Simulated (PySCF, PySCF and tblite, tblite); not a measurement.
# C6H8N2S: conformers and averaged spectra

Aim: find the conformers of C6H8N2S (`C=CCc1nsc(C)n1`), weigh them, and average their properties.

Programs: PySCF 2.14.0 with density-fitted response routines of our own, and tblite 0.8.0. All values are computed, except where a source is named. Atoms count from 0 throughout.

## 1. The molecule as given

17 atoms, charge 0, multiplicity 1; geometry from: MMFF94s geometry.

Bonds of the start (Å): C0–C1 1.35, C0–H10 1.08, C0–H9 1.09, C1–C2 1.51, C1–H11 1.08, C2–C3 1.51, C2–H12 1.10, C2–H13 1.10, C3–N4 1.34, C3–N8 1.39, C6–C7 1.47, C6–N8 1.32, C7–H14 1.09, C7–H15 1.11, C7–H16 1.09, N4–S5 1.67, S5–C6 1.71.

## 2. GFN2-xTB relaxation, conformer 1

Job settings and geometry (Å):

```
{"job": {"xc": "GFN2-xTB", "basis": "xTB", "kind": "relax"}, "charge": 0, "multiplicity": 1}
C      3.403900     0.291300    -0.172500
C      2.212000    -0.310300    -0.370800
C      1.336000    -0.825800     0.747600
C     -0.036800    -0.197200     0.696200
N     -0.388900     0.733100     1.596700
S     -1.960500     1.172000     1.221400
C     -2.068400     0.070500    -0.088000
C     -3.299300    -0.046400    -0.887600
N     -0.955300    -0.624200    -0.253200
H      3.788800     0.472200     0.827000
H      3.982300     0.633800    -1.018500
H      1.853300    -0.472300    -1.375200
H      1.782600    -0.647900     1.734800
H      1.227900    -1.909500     0.633300
H     -3.183200    -0.796800    -1.673200
H     -4.154800    -0.351200    -0.254800
H     -3.546500     0.903300    -1.373100
```

Command:

```console
$ OMP_NUM_THREADS=1 python ens_run.py task.json out
```

The driver reads the study from task.json and runs its stages one after another.

The log of the run:

```text
step      E/eV     max force
  0    -707.15489    2.653
  1    -707.30157    1.558
  2    -707.34045    0.591
  3    -707.35030    0.276
  4    -707.35672    0.261
  5    -707.36300    0.158
  6    -707.36548    0.137
  7    -707.36785    0.108
  8    -707.36937    0.087
  9    -707.37075    0.084
 10    -707.37178    0.094
 11    -707.37255    0.088
 12    -707.37314    0.062
 13    -707.37374    0.065
 14    -707.37433    0.060
 15    -707.37486    0.047
 16    -707.37530    0.043
 17    -707.37570    0.052
 18    -707.37609    0.045
 19    -707.37644    0.041
 20    -707.37676    0.037
 21    -707.37676    0.037
 22    -707.37691    0.027
 23    -707.37718    0.046
 24    -707.37723    0.030
 25    -707.37731    0.036
 26    -707.37754    0.030
 27    -707.37761    0.028
 28    -707.37779    0.034
 29    -707.37794    0.042
 30    -707.37815    0.042
 31    -707.37837    0.035
 32    -707.37859    0.030
 33    -707.37878    0.033
 34    -707.37895    0.035
 35    -707.37913    0.041
 36    -707.37929    0.033
 37    -707.37942    0.028
 38    -707.37953    0.032
 39    -707.37965    0.040
 40    -707.37979    0.036
 41    -707.37990    0.022
 42    -707.37997    0.019
 43    -707.38002    0.021
 44    -707.38008    0.025
 45    -707.38016    0.028
 46    -707.38024    0.035
 47    -707.38033    0.031
 48    -707.38041    0.020
 49    -707.38046    0.016
 50    -707.38049    0.013
 51    -707.38052    0.014
 52    -707.38054    0.013
 53    -707.38056    0.015
 54    -707.38059    0.013
 55    -707.38062    0.013
 56    -707.38067    0.018
 57    -707.38073    0.020
 58    -707.38080    0.021
 59    -707.38087    0.020
 60    -707.38092    0.019
 61    -707.38099    0.021
 62    -707.38107    0.027
 63    -707.38117    0.026
 64    -707.38126    0.022
 65    -707.38134    0.030
 66    -707.38145    0.041
 67    -707.38158    0.040
 68    -707.38171    0.026
 69    -707.38181    0.024
 70    -707.38190    0.024
 71    -707.38202    0.027
 72    -707.38215    0.028
 73    -707.38227    0.025
 74    -707.38236    0.022
 75    -707.38244    0.023
 76    -707.38253    0.022
 77    -707.38261    0.022
 78    -707.38272    0.023
 79    -707.38284    0.027
 80    -707.38296    0.029
 81    -707.38307    0.021
 82    -707.38314    0.027
 83    -707.38319    0.021
 84    -707.38325    0.022
 85    -707.38335    0.017
 86    -707.38338    0.009
 87    -707.38338    0.005
 88    -707.38339    0.004
```

Gain 0.228 eV; displacement 0.16 Å root mean square.

**GFN2-xTB relaxation, conformer 2**

Job settings and geometry (Å):

```
{"job": {"xc": "GFN2-xTB", "basis": "xTB", "kind": "relax"}, "charge": 0, "multiplicity": 1}
C     -2.960600     0.643300     1.090600
C     -2.402800    -0.019300     0.071600
C     -1.406900     0.567500    -0.892000
C     -0.099400    -0.131600    -0.893000
N      0.078500    -1.258800    -1.590500
S      1.646000    -1.750200    -1.331600
C      1.996600    -0.426400    -0.291500
C      3.334400    -0.261000     0.343500
N      0.967400     0.367800    -0.136200
H     -2.751700     1.690700     1.286000
H     -3.673000     0.150800     1.756300
H     -2.653400    -1.075600    -0.066000
H     -1.256600     1.635300    -0.669600
H     -1.845800     0.521200    -1.904300
H      3.565700    -1.115700     0.975900
H      4.104900    -0.161400    -0.410000
H      3.349700     0.635200     0.968700
```

The log of the run:

```text
step      E/eV     max force
  0    -707.19292    2.332
  1    -707.31612    0.885
  2    -707.33818    0.536
  3    -707.34554    0.198
  4    -707.34964    0.181
  5    -707.35538    0.172
  6    -707.35875    0.159
  7    -707.36182    0.108
  8    -707.36338    0.082
  9    -707.36451    0.087
 10    -707.36534    0.071
 11    -707.36598    0.071
 12    -707.36647    0.069
 13    -707.36697    0.071
 14    -707.36751    0.070
 15    -707.36804    0.068
 16    -707.36849    0.074
 17    -707.36889    0.058
 18    -707.36928    0.059
 19    -707.36964    0.051
 20    -707.36999    0.051
 21    -707.37034    0.044
 22    -707.37067    0.052
 23    -707.37093    0.040
 24    -707.37109    0.032
 25    -707.37109    0.032
 26    -707.37116    0.027
 27    -707.37135    0.028
 28    -707.37139    0.029
 29    -707.37149    0.028
 30    -707.37160    0.024
 31    -707.37166    0.021
 32    -707.37175    0.029
 33    -707.37185    0.035
 34    -707.37196    0.030
 35    -707.37206    0.025
 36    -707.37214    0.025
 37    -707.37221    0.020
 38    -707.37228    0.021
 39    -707.37235    0.023
 40    -707.37242    0.022
 41    -707.37249    0.022
 42    -707.37259    0.031
 43    -707.37269    0.029
 44    -707.37277    0.026
 45    -707.37283    0.017
 46    -707.37288    0.017
 47    -707.37294    0.021
 48    -707.37301    0.029
 49    -707.37308    0.023
 50    -707.37312    0.021
 51    -707.37315    0.016
 52    -707.37319    0.019
 53    -707.37323    0.022
 54    -707.37328    0.017
 55    -707.37332    0.020
 56    -707.37337    0.016
 57    -707.37341    0.017
 58    -707.37345    0.015
 59    -707.37347    0.012
 60    -707.37349    0.013
 61    -707.37351    0.013
 62    -707.37354    0.015
 63    -707.37358    0.014
 64    -707.37361    0.015
 65    -707.37364    0.015
 66    -707.37369    0.024
 67    -707.37376    0.026
 68    -707.37385    0.021
 69    -707.37395    0.025
 70    -707.37406    0.026
 71    -707.37417    0.031
 72    -707.37428    0.028
 73    -707.37439    0.020
 74    -707.37448    0.025
 75    -707.37459    0.030
 76    -707.37469    0.029
 77    -707.37477    0.023
 78    -707.37482    0.016
 79    -707.37486    0.018
 80    -707.37490    0.019
 81    -707.37493    0.012
 82    -707.37495    0.009
 83    -707.37497    0.011
 84    -707.37498    0.012
 85    -707.37501    0.011
 86    -707.37504    0.011
 87    -707.37506    0.011
 88    -707.37507    0.008
 89    -707.37508    0.005
 90    -707.37508    0.005
 91    -707.37509    0.006
 92    -707.37509    0.007
 93    -707.37510    0.006
 94    -707.37510    0.005
 95    -707.37511    0.005
 96    -707.37511    0.005
 97    -707.37511    0.005
 98    -707.37512    0.005
 99    -707.37512    0.006
100    -707.37513    0.008
101    -707.37514    0.007
102    -707.37515    0.005
103    -707.37515    0.006
104    -707.37516    0.008
105    -707.37516    0.008
106    -707.37517    0.007
107    -707.37518    0.007
108    -707.37519    0.007
109    -707.37520    0.011
110    -707.37521    0.011
111    -707.37522    0.009
112    -707.37523    0.010
113    -707.37525    0.013
114    -707.37528    0.020
115    -707.37532    0.019
116    -707.37535    0.011
117    -707.37538    0.010
118    -707.37540    0.013
119    -707.37543    0.020
120    -707.37549    0.023
121    -707.37558    0.028
122    -707.37567    0.026
123    -707.37576    0.022
124    -707.37583    0.023
125    -707.37587    0.032
126    -707.37591    0.014
127    -707.37593    0.008
128    -707.37595    0.008
129    -707.37596    0.007
130    -707.37597    0.004
```

Gain 0.183 eV; displacement 0.18 Å root mean square.

## 3. GFN2-xTB relaxation, conformer 3

Job settings and geometry (Å):

```
{"job": {"xc": "GFN2-xTB", "basis": "xTB", "kind": "relax"}, "charge": 0, "multiplicity": 1}
C      2.517900     0.860800     0.245600
C      2.533100    -0.269300    -0.472200
C      1.404200    -1.222500    -0.752900
C      0.059800    -0.831600    -0.201700
N     -0.344600    -1.317700     0.997200
S     -1.865000    -0.680600     1.267200
C     -1.886900     0.181800    -0.219400
C     -3.044000     1.013200    -0.604700
N     -0.782500    -0.002200    -0.914300
H      1.595900     1.237200     0.711300
H      3.407600     1.451800     0.381400
H      3.488000    -0.580800    -0.888800
H      1.667000    -2.213800    -0.379100
H      1.303100    -1.307900    -1.848200
H     -2.879500     1.481600    -1.582800
H     -3.959500     0.400800    -0.670600
H     -3.221600     1.811300     0.121600
```

The log of the run:

```text
step      E/eV     max force
  0    -707.12524    2.955
  1    -707.27563    0.872
  2    -707.29897    0.664
  3    -707.30749    0.236
  4    -707.31236    0.199
  5    -707.31921    0.177
  6    -707.32181    0.123
  7    -707.32469    0.110
  8    -707.32644    0.100
  9    -707.32802    0.102
 10    -707.32911    0.077
 11    -707.32988    0.071
 12    -707.33055    0.062
 13    -707.33136    0.077
 14    -707.33230    0.074
 15    -707.33322    0.071
 16    -707.33400    0.061
 17    -707.33470    0.075
 18    -707.33529    0.057
 19    -707.33575    0.048
 20    -707.33615    0.044
 21    -707.33660    0.064
 22    -707.33712    0.074
 23    -707.33756    0.050
 24    -707.33784    0.040
 25    -707.33784    0.040
 26    -707.33796    0.036
 27    -707.33849    0.049
 28    -707.33860    0.045
 29    -707.33878    0.043
 30    -707.33902    0.045
 31    -707.33916    0.047
 32    -707.33939    0.040
 33    -707.33958    0.034
 34    -707.33979    0.039
 35    -707.33997    0.034
 36    -707.34014    0.031
 37    -707.34027    0.029
 38    -707.34040    0.027
 39    -707.34055    0.033
 40    -707.34072    0.033
 41    -707.34087    0.029
 42    -707.34102    0.028
 43    -707.34117    0.029
 44    -707.34133    0.027
 45    -707.34148    0.024
 46    -707.34158    0.021
 47    -707.34168    0.026
 48    -707.34180    0.032
 49    -707.34194    0.031
 50    -707.34203    0.020
 51    -707.34208    0.016
 52    -707.34211    0.016
 53    -707.34215    0.017
 54    -707.34219    0.016
 55    -707.34222    0.015
 56    -707.34225    0.014
 57    -707.34227    0.013
 58    -707.34230    0.015
 59    -707.34233    0.015
 60    -707.34235    0.013
 61    -707.34237    0.012
 62    -707.34239    0.011
 63    -707.34241    0.012
 64    -707.34242    0.009
 65    -707.34243    0.009
 66    -707.34244    0.009
 67    -707.34245    0.012
 68    -707.34247    0.013
 69    -707.34248    0.011
 70    -707.34250    0.011
 71    -707.34253    0.016
 72    -707.34258    0.019
 73    -707.34264    0.024
 74    -707.34272    0.023
 75    -707.34281    0.022
 76    -707.34291    0.023
 77    -707.34302    0.027
 78    -707.34315    0.036
 79    -707.34328    0.030
 80    -707.34339    0.025
 81    -707.34346    0.016
 82    -707.34350    0.022
 83    -707.34355    0.024
 84    -707.34360    0.019
 85    -707.34365    0.017
 86    -707.34371    0.019
 87    -707.34377    0.018
 88    -707.34382    0.016
 89    -707.34384    0.018
 90    -707.34386    0.010
 91    -707.34387    0.006
 92    -707.34388    0.009
 93    -707.34389    0.009
 94    -707.34390    0.010
 95    -707.34391    0.008
 96    -707.34393    0.009
 97    -707.34394    0.010
 98    -707.34395    0.010
 99    -707.34396    0.009
100    -707.34397    0.008
101    -707.34397    0.005
102    -707.34397    0.004
103    -707.34398    0.004
```

Relaxing gained 0.219 eV and moved the atoms by 0.14 Å on average (rms).

## 4. Shieldings, conformer 1: PBE0/pcSseg-1 in cyclohexane

Job settings and geometry (Å):

```
{"job": {"xc": "PBE0", "basis": "pcSseg-1", "solvent": "cyclohexane", "kind": "nmr", "pop": true}, "charge": 0, "multiplicity": 1}
C      3.214858     0.358890    -0.250161
C      2.134483    -0.388595    -0.362600
C      1.334963    -0.890085     0.804869
C     -0.019422    -0.268598     0.767993
N     -0.385413     0.621151     1.648804
S     -1.899092     1.143449     1.326858
C     -1.994191     0.083967    -0.066923
C     -3.182707    -0.001487    -0.939865
N     -0.903230    -0.589401    -0.207429
H      3.605519     0.648910     0.711446
H      3.758296     0.707923    -1.111709
H      1.742847    -0.664326    -1.332241
H      1.816194    -0.630293     1.747049
H      1.218864    -1.974274     0.729270
H     -3.006364    -0.739349    -1.718005
H     -4.058005    -0.289055    -0.359165
H     -3.384598     0.965853    -1.398101
```

The log of the run:

```text
coarse grid: 15224 points
cycle   1  E = -740.4135118560  dE =  1.578e+00  |g| = 4.940e-01  |ddm| = 4.000e+00
cycle   2  E = -740.3698466818  dE =  4.367e-02  |g| = 6.795e-01  |ddm| = 9.867e-01
cycle   3  E = -740.4687135255  dE = -9.887e-02  |g| = 1.326e-01  |ddm| = 6.055e-01
cycle   4  E = -740.4724477801  dE = -3.734e-03  |g| = 4.179e-02  |ddm| = 1.359e-01
cycle   5  E = -740.4728344397  dE = -3.867e-04  |g| = 1.558e-02  |ddm| = 4.914e-02
cycle   6  E = -740.4728873951  dE = -5.296e-05  |g| = 4.503e-03  |ddm| = 1.765e-02
cycle   7  E = -740.4728914052  dE = -4.010e-06  |g| = 1.644e-03  |ddm| = 4.808e-03
final grid: 143960 points
cycle   8  E = -740.5263917133  dE = -3.744e-05  |g| = 9.467e-03  |ddm| = 3.100e-02
cycle   9  E = -740.5263761759  dE =  1.554e-05  |g| = 1.239e-02  |ddm| = 1.921e-02
cycle  10  E = -740.5264131045  dE = -3.693e-05  |g| = 1.394e-03  |ddm| = 1.228e-02
cycle  11  E = -740.5264135791  dE = -4.746e-07  |g| = 3.341e-04  |ddm| = 1.579e-03
cycle  12  E = -740.5264135972  dE = -1.808e-08  |g| = 1.761e-04  |ddm| = 3.768e-04
cycle  13  E = -740.5264136038  dE = -6.596e-09  |g| = 3.762e-05  |ddm| = 1.558e-04
cycle  14  E = -740.5264136041  dE = -3.142e-10  |g| = 1.771e-05  |ddm| = 5.213e-05
converged SCF energy = -740.5264136041

GIAO shielding tensors (ppm)
atom      isotropic    diamagn.    paramagn.     s11        s22        s33       span
  0 C       63.832     252.580    -188.748    -47.002     80.403    158.096    205.098
  1 C       42.282     256.425    -214.142    -79.829     50.560    156.116    235.944
  2 C      142.744     245.415    -102.671    126.394    145.824    156.014     29.620
  3 C       10.151     258.203    -248.052    -57.272     16.609     71.116    128.388
  4 N      -39.074     331.769    -370.843   -227.975    -65.995    176.747    404.722
  5 S       75.784    1059.231    -983.447   -159.251    187.665    198.938    358.189
  6 C      -11.952     266.401    -278.353    -97.653    -28.603     90.401    188.054
  7 C      167.027     246.763     -79.736    148.427    161.111    191.543     43.116
  8 N      -64.129     334.341    -398.469   -276.595   -102.402    186.611    463.206
  9 H       26.076      30.285      -4.209     22.658     25.369     30.200      7.542
 10 H       26.292      29.021      -2.730     23.494     25.101     30.280      6.786
 11 H       25.071      32.475      -7.404     22.398     24.030     28.786      6.388
 12 H       27.938      30.995      -3.057     24.335     28.212     31.268      6.933
 13 H       27.714      29.339      -1.625     24.894     26.394     31.855      6.962
 14 H       28.584      28.824      -0.241     23.296     27.785     34.670     11.374
 15 H       28.712      26.634       2.078     24.147     27.514     34.476     10.329
 16 H       28.713      27.937       0.776     24.360     27.348     34.431     10.071
```

Wall time 57 s (1 thread of Arm Neoverse N1, shared host); peak memory 0.98 GiB.

In short: HOMO -7.43 eV, LUMO -1.09 eV; dipole 2.37 D.

## 5. Shieldings, conformer 2: PBE0/pcSseg-1 in cyclohexane

Job settings and geometry (Å):

```
{"job": {"xc": "PBE0", "basis": "pcSseg-1", "solvent": "cyclohexane", "kind": "nmr", "pop": false}, "charge": 0, "multiplicity": 1}
C     -2.723879     0.615103     1.147117
C     -2.321765    -0.026242     0.067390
C     -1.449779     0.576748    -0.996840
C     -0.127195    -0.111827    -0.977306
N      0.100256    -1.184684    -1.684820
S      1.613591    -1.731887    -1.408699
C      1.908760    -0.419548    -0.283503
C      3.186751    -0.240730     0.435189
N      0.871115     0.339651    -0.181633
H     -2.455146     1.642485     1.330097
H     -3.342036     0.142576     1.891475
H     -2.590634    -1.060926    -0.098397
H     -1.295775     1.638462    -0.804981
H     -1.907193     0.429312    -1.976749
H      3.377052    -1.096373     1.081938
H      4.011929    -0.161685    -0.271046
H      3.136948     0.661595     1.038822
```

The log of the run:

```text
coarse grid: 15224 points
cycle   1  E = -740.4130585050  dE =  1.577e+00  |g| = 4.943e-01  |ddm| = 3.997e+00
cycle   2  E = -740.3691455298  dE =  4.391e-02  |g| = 6.804e-01  |ddm| = 9.833e-01
cycle   3  E = -740.4684529707  dE = -9.931e-02  |g| = 1.303e-01  |ddm| = 6.069e-01
cycle   4  E = -740.4720482640  dE = -3.595e-03  |g| = 4.152e-02  |ddm| = 1.334e-01
cycle   5  E = -740.4724318688  dE = -3.836e-04  |g| = 1.519e-02  |ddm| = 4.902e-02
cycle   6  E = -740.4724829316  dE = -5.106e-05  |g| = 4.538e-03  |ddm| = 1.730e-02
cycle   7  E = -740.4724870770  dE = -4.145e-06  |g| = 1.564e-03  |ddm| = 4.652e-03
final grid: 143960 points
cycle   8  E = -740.5259564455  dE = -3.633e-05  |g| = 9.479e-03  |ddm| = 3.165e-02
cycle   9  E = -740.5259408383  dE =  1.561e-05  |g| = 1.242e-02  |ddm| = 1.899e-02
cycle  10  E = -740.5259777321  dE = -3.689e-05  |g| = 1.432e-03  |ddm| = 1.219e-02
cycle  11  E = -740.5259782327  dE = -5.005e-07  |g| = 3.319e-04  |ddm| = 1.584e-03
cycle  12  E = -740.5259782519  dE = -1.920e-08  |g| = 1.607e-04  |ddm| = 3.621e-04
cycle  13  E = -740.5259782575  dE = -5.602e-09  |g| = 3.299e-05  |ddm| = 1.399e-04
cycle  14  E = -740.5259782577  dE = -2.574e-10  |g| = 1.260e-05  |ddm| = 4.621e-05
converged SCF energy = -740.5259782577

GIAO shielding tensors (ppm)
atom      isotropic    diamagn.    paramagn.     s11        s22        s33       span
  0 C       62.920     253.513    -190.594    -47.473     78.655    157.578    205.051
  1 C       41.606     256.193    -214.587    -80.979     53.122    152.676    233.655
  2 C      143.220     245.900    -102.680    126.291    146.792    156.576     30.286
  3 C       10.083     258.167    -248.084    -58.325     17.565     71.009    129.335
  4 N      -40.208     332.395    -372.603   -235.041    -66.191    180.608    415.649
  5 S       66.735    1059.153    -992.417   -168.162    170.594    197.774    365.936
  6 C      -11.586     265.854    -277.441    -96.618    -29.430     91.289    187.907
  7 C      167.154     246.973     -79.820    148.490    161.410    191.561     43.071
  8 N      -67.136     333.531    -400.667   -277.370   -103.558    179.520    456.890
  9 H       25.989      31.279      -5.290     22.263     25.693     30.010      7.747
 10 H       26.290      28.726      -2.437     23.357     25.356     30.155      6.798
 11 H       25.409      31.212      -5.803     22.299     24.928     29.000      6.700
 12 H       27.842      31.332      -3.490     25.045     27.237     31.243      6.199
 13 H       27.794      29.099      -1.306     24.159     27.199     32.022      7.863
 14 H       28.748      28.104       0.644     24.421     27.327     34.495     10.074
 15 H       28.733      26.803       1.930     24.140     27.566     34.494     10.354
 16 H       28.600      29.375      -0.775     23.255     27.861     34.684     11.429
```

Run time: 53 s. Hardware: 1 thread of Arm Neoverse N1, shared host; peak memory 1.1 GiB.

Key values: HOMO -7.41 eV, LUMO -1.12 eV; dipole 2.30 D.

(Continued in part 2 of 2.)
